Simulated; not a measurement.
# ThTe2 (CdCl2 type): other levels of theory at one geometry, part 2 of 4

Task: rerun one cell of ThTe2 (CdCl2 type) with changes to the functional and spin–orbit coupling, and weigh what each level gives against its time. This structure was made by substitution into a known type, so it needn't be the compound's stable form.

DFT at several levels, plane waves, PAW. Earlier steps stand in the parts before.

## Step 3: r²SCAN

input.yaml

```yaml
crystal:
  lattice:
    - [2.2687635532, 1.3098712482, 8.654209512]
    - [-2.2687635532, 1.3098712482, 8.654209512]
    - [0.0, -2.6197424964, 8.654209512]
  atoms:
    - { symbol: Th, position: [0.0, 0.0, 0.0] }
    - { symbol: Te, position: [0.265962744, 0.265962744, 0.265962744] }
    - { symbol: Te, position: [0.734037256, 0.734037256, 0.734037256] }
basis:
  ecutwfc: 500
  ecutrho_ratio: 4
kpoints:
  mp_grid: { grid: [6, 6, 6] }
hamiltonian:
  xc: r2scan
scf:
  occupations: { method: gaussian, width: 0.05 }
output:
  forces: true
  stress: true
  eigenvalues: true
  populations: true
  hubbard: { sites: [{ species: Th, l: f }] }
  write_density: true
  write_potential: true
  elf: true
  volumetric_format: npy
```

Launch:

```sh
dft run input.yaml --threads 2 --pin off --max-ram 3072MiB --backend cpu --events-out ev --progress --plain --runs-dir out
```

The program printed:

```text
Warning: RAYON_NUM_THREADS=2 ignored (pool sized by the plan → 2); use --threads N
basis.fft_grid_basis auto: the FFT boxes are laid along the combinations [[1, -1, 0], [0, 1, 0], [0, -1, 1]] of the cell's own vectors, 4.538, 9.042 and 4.538 Å long. The dense box has 36×72×36 points. Along the cell's own vectors, as sized, it would have 72×72×72, 4.00 times as many. Of the 12 symmetry operations that the crystal satisfies within crystal.symmetry.tolerance (time reversal apart; of a slab, those that keep its plane) the dense box along the cell's own vectors carries 12, and the one as laid loses 8 of those. basis.fft_grid_basis: typed keeps the cell's own vectors: state it where this run's energies or levels are differenced outside the engine with another run's, or held beside a run that keeps those vectors. Those combinations have planes normal to reciprocal vector 3, as the cell's own vectors have. Each planar average written beside output.write_density, output.write_potential has a row for each plane of the box: 36. The volumetric files lie along those combinations, not along the cell's own vectors: a cube or XSF file states them, and fields.json those of NumPy files.
Th: projections on atomic orbitals take those of the free atom [Xe 4f14 5d10] 5f0 6s2 6p6 6d2 7s2, of charge +0.00 (hamiltonian.pseudopotentials.projection_atoms); the dataset's partial waves leave at most 9.8e-5 of an orbital's norm unspanned inside its sphere
Engine: dft, x86_64-unknown-linux-gnu
Pseudopotentials: kind: paw
Pseudopotential: Th, paw, valence charge 12, recommended cutoff 500 eV (meta_gga), Th.paw
Pseudopotential: Te, paw, valence charge 16, recommended cutoff 500 eV (meta_gga), Te.paw
Functional definition: r2SCAN
  parameter k0 = 0.174
  parameter k1 = 0.065
  parameter a1 = 4.9479
  exchange = r2scan_x(k0 = k0, k1 = k1, a1 = a1)
  correlation = r2scan_c
Crystal: 3 atoms, lattice volume = 154.311 Å³
Basis set: ecut = 500 eV, 3919 PW (Γ), FFT grids on a1−a2, a2, −a2+a3, exchange–correlation on 144×288×144 points (64 copies of the dense FFT grid, shifted against one another)
Bands: 27, of which v1, the nominal top of the filled ones, is band 22 counted from 1 (21 counted from 0)
Symmetry: 12 space group operations
Space group: R-3m (ITA 166), of the structure as read, at distance tolerance 5.4e-5 Å
k-points: 32 of 216
Non-local potential: Th, projectors of the file, l = 0: 3, l = 1: 2, l = 2: 2, l = 3: 3
Non-local potential: Te, projectors of the file, l = 0: 2, l = 1: 2, l = 2: 2, l = 3: 2
PAW form: soft (Blöchl's): semilocal exchange-correlation on the pseudo side does not see the compensation charge
PAW frozen core: Th, regenerated for the run's functional (the file was generated under x = pbe(κ = 0.804, μ = 0.2195149727645171), c = pbe(β = 0.06672455060314922))
PAW frozen core: Te, regenerated for the run's functional (the file was generated under x = pbe(κ = 0.804, μ = 0.2195149727645171), c = pbe(β = 0.06672455060314922))
PAW one-centre angular grid: Th, 974 points (default); XC on 160 Gauss nodes
PAW one-centre angular grid: Te, 590 points (default); XC on 160 Gauss nodes
Initial density: superposition of atomic densities (neutral atoms: chi_scale 0, normalization atom), corrected by the library's trained network
Initial wavefunctions: pseudopotential atomic-orbital guess
Functional: x = r2scan, c = r2scan; τ floored in thin density (d = 2e-4 eV/Å³)
SCF iter   1: F=—  HF=-27238.353689 eV  |F-HF|=—  |Δ(HF+E_count)|=         —  Δρ=6.62e-3  dr2=2.66e-1  dr2_τ=9.65e-3  ethr=1.77e-3  ⟨swp⟩=5.7  Hψ=3733  notcnv=0
preconditioner: auto → Resta (q_TF=auto, 2.213 Å⁻¹)  ε∞=4.4  [insulator: Δε(μ)=2.151 eV  Ē_g=6.506 eV  σ=0.050 eV  W_gap=1.00  n_scr=30 (ndim 8)  ℏωp=12.0 eV  f_vac=0.262  D(μ)=0.00/eV (n_scr^D=0)  ε∞_Penn≈4.4]
SCF iter   2: F=—  HF=-27238.338898 eV  |F-HF|=—  |Δ(HF+E_count)|=   1.48e-2  Δρ=1.95e-3  dr2=8.07e-3  dr2_τ=3.03e-3  ethr=6.05e-4  ⟨swp⟩=3.7  Hψ=1730  notcnv=0  defer=32
SCF iter   3: F=—  HF=-27238.341353 eV  |F-HF|=—  |Δ(HF+E_count)|=   2.46e-3  Δρ=1.04e-3  dr2=1.45e-3  dr2_τ=4.13e-5  ethr=1.84e-5  ⟨swp⟩=2.3  Hψ=1674  notcnv=0  defer=32
SCF iter   4: F=—  HF=-27238.342127 eV  |F-HF|=—  |Δ(HF+E_count)|=   7.73e-4  Δρ=2.19e-4  dr2=1.27e-4  dr2_τ=3.90e-6  ethr=3.30e-6  ⟨swp⟩=2.0  Hψ=1526  notcnv=0  defer=32
SCF iter   5: F=—  HF=-27238.342167 eV  |F-HF|=—  |Δ(HF+E_count)|=   4.07e-5  Δρ=4.61e-5  dr2=1.53e-5  dr2_τ=1.83e-7  ethr=2.89e-7  ⟨swp⟩=3.0  Hψ=1544  notcnv=0  defer=32
SCF iter   6: F=—  HF=-27238.342181 eV  |F-HF|=—  |Δ(HF+E_count)|=   1.39e-5  Δρ=1.76e-5  dr2=1.46e-6  dr2_τ=9.81e-9  ethr=3.48e-8  ⟨swp⟩=2.0  Hψ=1080  notcnv=0  defer=31
SCF iter   7: F=-27238.342184 eV  HF=-27238.342184 eV  |F-HF|=2.00e-7  |Δ(HF+E_count)|=   2.62e-6  Δρ=4.41e-6  dr2=6.38e-8  dr2_τ=8.78e-10  ethr=2.27e-10  ⟨swp⟩=15.7  Hψ=7531  notcnv=0
SCF 1 converged in 7 iterations: F = -27238.342184 eV  dr2 = 6.38e-8
WARN: The input density's exchange-correlation potential varies sharply where the density is thin. Do not read a vacuum level from v_tot or v_xc, or from such a field of the output density. On a cell that repeats whose density bears no net charge and no dipole along the vacuum's axis use v_es (v_loc + v_h of the components); under efield.dipole_correction with no amplitude use v_es + v_field, which holds any external_charges[].barrier, or the levels of the report's work_function block, which leave it out; under a non-zero efield.amplitude the vacuum is tilted and has no level; on a cell that repeats and bears such a dipole with no correction it is tilted too, and efield.dipole_correction with no amplitude gives each side of its ramp a level where efield: is served; in a cell that repeats whose density bears a net charge (total_charge, or a fill off its count) it is curved and has none; of a slab under crystal.periodic whose density bears no net charge use v_es, which has a level on each side, short of where the two are joined; of another it falls or rises all the way out and has none; of a slab beside external_charges read slab_vacuum_level instead, which it has where they leave it neutral. The grid or the basis barely resolves most such structure, and the values can differ between equally converged runs; as a rule a tighter scf.convergence.dr2_threshold does not remove it. Where the density itself ripples (under the LDA too) a higher basis.ecutwfc lessens it. The files hold the spikes' plane waves up to the density's cutoff. Files: v_tot and the like, and their columns of v_z.tsv (output.write_potential); v_xc and the like, and their columns of v_comp_z.tsv (output.write_potential_components); where files of the output density stand in their place, no point of their own thin density is over the threshold below, and this is of outcome.potential() and, of a run that writes arrays (npy), the arrays of these names. Measured: with its Gaussian average of σ = 0.25 Å subtracted twice, the exchange-correlation potential is over 0.1 eV at 73 of the grid points where the equally averaged density (valence and model cores) is under 1e-3 e/Å³, and 1.69 eV at the most among them, at an averaged density of 9.3e-4 e/Å³. See output.write_potential in the manual, Limitations
SCF converged after 7 iterations
Free energy (F): -27238.342184 eV
Harris-Foulkes:  -27238.342184 eV  (|F-HF|=2.00e-7)
Internal energy: -27238.342184 eV  (E = F + TS)
E sigma→0 (E₀):  -27238.342184 eV
Fermi energy:    5.142165 eV
--- Per-component energies (eV) ---
  E_band       = -774.850456
  E_kinetic    = 583.807338
  E_local      = -5072.824163  (includes V_loc(G=0)·N_el)
  E_nonlocal   = -462.685345
  E_hartree    = 2699.096502
  E_xc         = -602.271708
  E_vxc        = -417.119272  (∫ρ·V_xc dr)
  E_paw        = -21449.312094  (= ΣΔE_a)
  E_vpaw       = -827.782128  (= ΣTr[D̂ρ^β])
  E_aug_tail   = -0.000077  (compensation charges beyond the density's cutoff)
  E_vtau       = 23.553370  (kinetic-family band-sum trace: ∫τ·v_τ [+ j·A + Jᵃ·Aᵃ] dr)
  E_ewald      = -2934.870148
  E_core_change = 0.717510  (= ΣΔE_core)
  E_smearing   = -0.000000  (= −TS)
  E_closure    = -0.000000  (closes the sum)
  Σ components = -27238.342184   (vs F -27238.342184, Δ=0.00e0)
--- Forces (eV/Å), atoms counted from 1 ---
  atom   1  Th    -0.00000000     0.00000000     0.00000000
  atom   2  Te    -0.00000000    -0.00000000     0.01672938
  atom   3  Te     0.00000000     0.00000000    -0.01672938
  max |Σ_I F_I| component: 2.04e-32 eV/Å
--- Stress (GPa, compression-positive) ---
        0.086078       0.000000       0.000000
        0.000000       0.086078       0.000000
        0.000000       0.000000      -0.244100
  P = ⅓ Tr σ = -0.0240 GPa (-0.240 kbar)
--- Band table (eV; the first three rows and the last of 32) ---
  k-point 0: bands = ["-36.0252", "-31.7074", "-31.7074", "-31.7068", "-31.7068", "-31.6926", "-31.6925", "-31.6924", "-31.6924", "-31.6917", "-31.6917", "-13.6935", "-13.4260", "-13.4260", "-6.1848", "-5.2166", "1.6313", "2.4931", "2.4931", "3.7277", "4.0511", "4.0511", "6.8106", "6.8106", "6.9115", "7.2676", "7.2676"]
  k-point 1: bands = ["-36.0237", "-31.7074", "-31.7070", "-31.7067", "-31.7063", "-31.6926", "-31.6925", "-31.6923", "-31.6922", "-31.6917", "-31.6916", "-13.6648", "-13.5217", "-13.4429", "-5.9584", "-5.3127", "1.8659", "2.3097", "2.5989", "3.2999", "3.8747", "4.0508", "6.4439", "6.8858", "7.1220", "7.2641", "7.2678"]
  k-point 2: bands = ["-36.0207", "-31.7073", "-31.7071", "-31.7064", "-31.7042", "-31.6927", "-31.6923", "-31.6920", "-31.6920", "-31.6916", "-31.6913", "-13.7092", "-13.5983", "-13.4765", "-5.6749", "-5.3125", "1.7325", "2.3917", "2.7039", "2.9317", "3.7318", "3.8866", "6.2726", "6.9451", "6.9666", "7.1913", "7.2971"]
  k-point 31: bands = ["-36.0252", "-31.7074", "-31.7074", "-31.7068", "-31.7068", "-31.6926", "-31.6925", "-31.6924", "-31.6924", "-31.6917", "-31.6917", "-13.6936", "-13.4260", "-13.4260", "-6.1741", "-5.2330", "1.7673", "2.4960", "2.4960", "3.4728", "4.0451", "4.0451", "6.8128", "6.8128", "6.8835", "7.2670", "7.2670"]
--- Löwdin populations: 3 sites ---
  site symbol       q [e]
     0     Th     11.5080
     1     Te     16.1999
     2     Te     16.1999
  spilling = 0.002096 (of n_electrons = 44.000000)
--- Occupation matrices: 1 shell (Löwdin-built; ε = 2.00e-2, provisional) ---
  Th0 f_5F: site group D3d (-3m)
  Th0 f_5F -      Tr n = 0.2884  λ = 0.001 0.024 0.024 0.028 0.061 0.061 0.089  [z3 0.59 (A2u 1.00) A2u(1.00) | 3× x(x2-3y2) 0.33 (T2u 1.00) Eu(0.67) | 2× z(x2-y2) 0.42 (T1u 1.00) Eu(1.00) | y(3x2-y2) 0.59 (T1u 1.00) A2u(1.00)]
  Tr n, λ and their labels are of the run-group-symmetrised matrices; stabiliser: 24 of 24 elements of G0×{1,Θ} (closed), max defect 2.9e-16 at τ = 4.2e-3
```

Run time: 5.8 s. Hardware: 2 threads of Intel Xeon 6975P-C (Granite Rapids), shared host; peak memory 0.95 GiB.

In short: volume 51.437 Å³/atom, pressure -0.02 GPa, mesh gap 2.09 eV.

Axes a, b and c in the maps are those of this run's conventional cell (a, b, c = 4.538, 4.538, 25.963 Å).

Density in a lattice plane of the grid's cell (edges 4.54 and 25.96 Å, at 0.000 of the third edge), which holds Th and Te.

Values in e/Å³, 12 rows by 6 columns:
```
0.02 0.04 0.13 0.20 0.13 0.04
0.00 0.00 0.00 0.00 0.00 0.00
8.91 0.89 0.13 0.03 0.13 0.90
0.11 0.10 0.14 0.27 0.14 0.10
0.01 0.03 0.13 0.23 0.13 0.03
0.00 0.00 0.00 0.00 0.00 0.00
0.01 0.03 0.13 0.23 0.13 0.03
0.11 0.10 0.14 0.27 0.14 0.10
8.91 0.90 0.13 0.03 0.13 0.89
0.00 0.00 0.00 0.00 0.00 0.00
0.02 0.04 0.13 0.20 0.13 0.04
0.58 1.51 0.14 0.08 0.14 1.51
```
Columns run along the first of these edges and rows up along the second, over one cell in 6 and 12 even steps from the bottom left corner. Atoms in the plane (fractional): Th at (0.00, 0.00), Te at (0.00, 0.27), Te at (0.00, 0.73).

ELF in the same plane.

Ten even steps from ' ' (0.00) to '@' (0.82):
```
==..##%%##..
  ..##%%##..
            
@@##::  ::##
  **%%  %%**
++##--  --##
::  ..--..  
  ::%%@@%%::
    ++##++  
            
    ++##++  
  ::%%@@%%::
::  ..--..  
++##--  --##
  **%%  %%**
@@##::  ::##
            
  ..##%%##..
==..##%%##..
  @@......@@
```
Columns run along the first of these edges and rows up along the second, over one cell in 6 and 20 even steps from the bottom left corner. Atoms in the plane (fractional): Th at (0.00, 0.00), Te at (0.00, 0.27), Te at (0.00, 0.73).

Both are smooth fields of the valence electrons: close to the nuclei they are not physical.

Maxima of ELF outside the ion cores: 0.80 beside Te, off the lines to its neighbours, 1.4 Å from Te.

## Step 4: PBEsol

input.yaml: that of step 3 with these lines changed.

```diff
@@ -10,3 +10,3 @@
 basis:
-  ecutwfc: 500
+  ecutwfc: 420
   ecutrho_ratio: 4
@@ -15,3 +15,3 @@
 hamiltonian:
-  xc: r2scan
+  xc: pbesol
 scf:
@@ -24,5 +24 @@
   hubbard: { sites: [{ species: Th, l: f }] }
-  write_density: true
-  write_potential: true
-  elf: true
-  volumetric_format: npy
```

Launch:

```sh
dft run input.yaml --threads 2 --pin off --max-ram 3072MiB --backend cpu --events-out ev --progress --plain --runs-dir out
```

The program printed:

```text
Warning: RAYON_NUM_THREADS=2 ignored (pool sized by the plan → 2); use --threads N
basis.fft_grid_basis auto: the FFT boxes are laid along the combinations [[1, 0, -1], [0, 1, -1], [0, 0, 1]] of the cell's own vectors, 4.538, 4.538 and 9.042 Å long. The dense box has 32×32×64 points. Along the cell's own vectors, as sized, it would have 64×64×64, 4.00 times as many. Of the 12 symmetry operations that the crystal satisfies within crystal.symmetry.tolerance (time reversal apart; of a slab, those that keep its plane) the dense box along the cell's own vectors carries 12, and the one as laid loses 8 of those. basis.fft_grid_basis: typed keeps the cell's own vectors: state it where this run's energies or levels are differenced outside the engine with another run's, or held beside a run that keeps those vectors.
Th: projections on atomic orbitals take those of the free atom [Xe 4f14 5d10] 5f0 6s2 6p6 6d2 7s2, of charge +0.00 (hamiltonian.pseudopotentials.projection_atoms); the dataset's partial waves leave at most 9.8e-5 of an orbital's norm unspanned inside its sphere
[... 2 set-up lines as earlier in the session ...]
Pseudopotential: Th, paw, valence charge 12, recommended cutoff 420 eV (normal), Th.paw
Pseudopotential: Te, paw, valence charge 16, recommended cutoff 420 eV (normal), Te.paw
Functional definition: PBEsol
  exchange = pbesol_x
  correlation = pbesol_c
Crystal: 3 atoms, lattice volume = 154.311 Å³
Basis set: ecut = 420 eV, 3023 PW (Γ), FFT grids on a1−a3, a2−a3, a3, exchange–correlation on 64×64×128 points (8 copies of the dense FFT grid, shifted against one another)
Bands: 27, of which v1, the nominal top of the filled ones, is band 22 counted from 1 (21 counted from 0)
[... 2 set-up lines as earlier in the session ...]
k-points: 32 of 216
[... 3 set-up lines as earlier in the session ...]
PAW frozen core: Th, regenerated for the run's functional, and the local potential with it (the file was generated under x = pbe(κ = 0.804, μ = 0.2195149727645171), c = pbe(β = 0.06672455060314922))
PAW frozen core: Te, regenerated for the run's functional, and the local potential with it (the file was generated under x = pbe(κ = 0.804, μ = 0.2195149727645171), c = pbe(β = 0.06672455060314922))
[... 4 set-up lines as earlier in the session ...]
Functional: x = pbesol(κ = 0.804, μ = 0.12345679012345678), c = pbesol(β = 0.046)
SCF iter   1: F=—  HF=-26862.236146 eV  |F-HF|=—  |Δ(HF+E_count)|=         —  Δρ=1.66e-3  dr2=2.49e-3  ethr=1.77e-3  ⟨swp⟩=6.0  Hψ=3487  notcnv=0
preconditioner: auto → Resta (q_TF=auto, 2.213 Å⁻¹)  ε∞=5.4  [insulator: Δε(μ)=1.683 eV  Ē_g=5.678 eV  σ=0.050 eV  W_gap=1.00  n_scr=30 (ndim 8)  ℏωp=12.0 eV  f_vac=0.262  D(μ)=0.00/eV (n_scr^D=0)  ε∞_Penn≈5.4]
SCF iter   2: F=—  HF=-26862.234274 eV  |F-HF|=—  |Δ(HF+E_count)|=   1.87e-3  Δρ=1.04e-3  dr2=1.09e-3  ethr=5.67e-6  ⟨swp⟩=2.0  Hψ=1840  notcnv=0
SCF iter   3: F=—  HF=-26862.234931 eV  |F-HF|=—  |Δ(HF+E_count)|=   6.57e-4  Δρ=4.70e-4  dr2=4.19e-4  ethr=2.48e-6  ⟨swp⟩=2.0  Hψ=1510  notcnv=0
SCF iter   4: F=—  HF=-26862.234682 eV  |F-HF|=—  |Δ(HF+E_count)|=   2.49e-4  Δρ=1.80e-4  dr2=5.56e-5  ethr=9.53e-7  ⟨swp⟩=2.0  Hψ=1504  notcnv=0
SCF iter   5: F=—  HF=-26862.234758 eV  |F-HF|=—  |Δ(HF+E_count)|=   7.60e-5  Δρ=6.06e-5  dr2=1.47e-5  ethr=1.26e-7  ⟨swp⟩=2.0  Hψ=1504  notcnv=0
SCF iter   6: F=—  HF=-26862.234766 eV  |F-HF|=—  |Δ(HF+E_count)|=   8.13e-6  Δρ=1.87e-5  dr2=1.76e-6  ethr=3.35e-8  ⟨swp⟩=3.0  Hψ=1572  notcnv=0
SCF iter   7: F=—  HF=-26862.234769 eV  |F-HF|=—  |Δ(HF+E_count)|=   2.91e-6  Δρ=1.36e-5  dr2=4.18e-7  ethr=4.01e-9  ⟨swp⟩=2.0  Hψ=1031  notcnv=0
SCF iter   8: F=-26862.234770 eV  HF=-26862.234770 eV  |F-HF|=6.43e-9  |Δ(HF+E_count)|=   2.54e-7  Δρ=3.31e-6  dr2=3.68e-8  ethr=2.27e-10  ⟨swp⟩=9.5  Hψ=3691  notcnv=0
SCF 1 converged in 8 iterations: F = -26862.234770 eV  dr2 = 3.68e-8
SCF converged after 8 iterations
Free energy (F): -26862.234770 eV
Harris-Foulkes:  -26862.234770 eV  (|F-HF|=6.43e-9)
Internal energy: -26862.234770 eV  (E = F + TS)
E sigma→0 (E₀):  -26862.234770 eV
Fermi energy:    5.073002 eV
--- Per-component energies (eV) ---
  E_band       = -746.334445
  E_kinetic    = 584.987511
  E_local      = -5083.733224  (includes V_loc(G=0)·N_el)
  E_nonlocal   = -454.050387
  E_hartree    = 2700.402767
  E_xc         = -631.198662
  E_vxc        = -384.012070  (∫ρ·V_xc dr)
  E_paw        = -21044.659199  (= ΣΔE_a)
  E_vpaw       = -810.328241  (= ΣTr[D̂ρ^β])
  E_aug_tail   = -0.000388  (compensation charges beyond the density's cutoff)
  E_ewald      = -2934.870148
  E_core_change = 0.886959  (= ΣΔE_core)
  E_smearing   = -0.000000  (= −TS)
  E_closure    = -0.000000  (closes the sum)
  Σ components = -26862.234770   (vs F -26862.234770, Δ=0.00e0)
--- Forces (eV/Å), atoms counted from 1 ---
  atom   1  Th     0.00000000     0.00000000     0.00000000
  atom   2  Te     0.00000000     0.00000000     0.29687383
  atom   3  Te    -0.00000000    -0.00000000    -0.29687383
  max |Σ_I F_I| component: 1.11e-16 eV/Å
--- Stress (GPa, compression-positive) ---
       -1.570777       0.000000      -0.000000
        0.000000      -1.570777       0.000000
       -0.000000       0.000000      -1.165749
  P = ⅓ Tr σ = -1.4358 GPa (-14.358 kbar)
--- Band table (eV; the first three rows and the last of 32) ---
  k-point 0: bands = ["-34.8608", "-30.8021", "-30.8021", "-30.8017", "-30.8017", "-30.7901", "-30.7900", "-30.7890", "-30.7890", "-30.7885", "-30.7885", "-12.8909", "-12.6338", "-12.6338", "-5.7607", "-4.8479", "1.7559", "2.7125", "2.7125", "3.8543", "4.1834", "4.1834", "6.5471", "6.5471", "6.6301", "6.9718", "6.9718"]
  k-point 1: bands = ["-34.8594", "-30.8021", "-30.8018", "-30.8015", "-30.8012", "-30.7900", "-30.7899", "-30.7890", "-30.7889", "-30.7885", "-30.7883", "-12.8642", "-12.7251", "-12.6502", "-5.5465", "-4.9341", "1.9832", "2.5102", "2.8195", "3.4098", "4.0032", "4.1790", "6.1798", "6.6155", "6.8285", "6.9728", "6.9782"]
  k-point 2: bands = ["-34.8568", "-30.8021", "-30.8019", "-30.8013", "-30.7994", "-30.7899", "-30.7898", "-30.7888", "-30.7886", "-30.7885", "-30.7881", "-12.9031", "-12.8027", "-12.6827", "-5.2688", "-4.9357", "1.8362", "2.5676", "2.9185", "3.0608", "3.8689", "4.0116", "5.9975", "6.6649", "6.7007", "6.9171", "7.0111"]
  k-point 31: bands = ["-34.8608", "-30.8021", "-30.8021", "-30.8017", "-30.8017", "-30.7901", "-30.7900", "-30.7890", "-30.7890", "-30.7884", "-30.7884", "-12.8910", "-12.6338", "-12.6338", "-5.7508", "-4.8630", "1.8820", "2.7153", "2.7153", "3.6012", "4.1776", "4.1776", "6.5495", "6.5495", "6.6031", "6.9713", "6.9713"]
--- Löwdin populations: 3 sites ---
  site symbol       q [e]
     0     Th     11.6324
     1     Te     16.1403
     2     Te     16.1403
  spilling = 0.001979 (of n_electrons = 44.000000)
--- Occupation matrices: 1 shell (Löwdin-built; ε = 2.00e-2, provisional) ---
  Th0 f_5F: site group D3d (-3m)
  Th0 f_5F -      Tr n = 0.3020  λ = 0.002 0.027 0.027 0.031 0.062 0.062 0.092  [z3 0.60 (A2u 1.00) A2u(1.00) | 3× x(x2-3y2) 0.33 (T2u 1.00) Eu(0.67) | 2× z(x2-y2) 0.42 (T1u 1.00) Eu(1.00) | y(3x2-y2) 0.60 (T1u 1.00) A2u(1.00)]
  Tr n, λ and their labels are of the run-group-symmetrised matrices; stabiliser: 24 of 24 elements of G0×{1,Θ} (closed), max defect 2.9e-16 at τ = 4.2e-3
```

It took 2.3 s on 2 threads of Intel Xeon 6975P-C (Granite Rapids), shared host; peak memory 0.51 GiB.

This gives: volume 51.437 Å³/atom, pressure -1.44 GPa, gap on the mesh 1.69 eV.

(Part 2 of 4 ends here.)
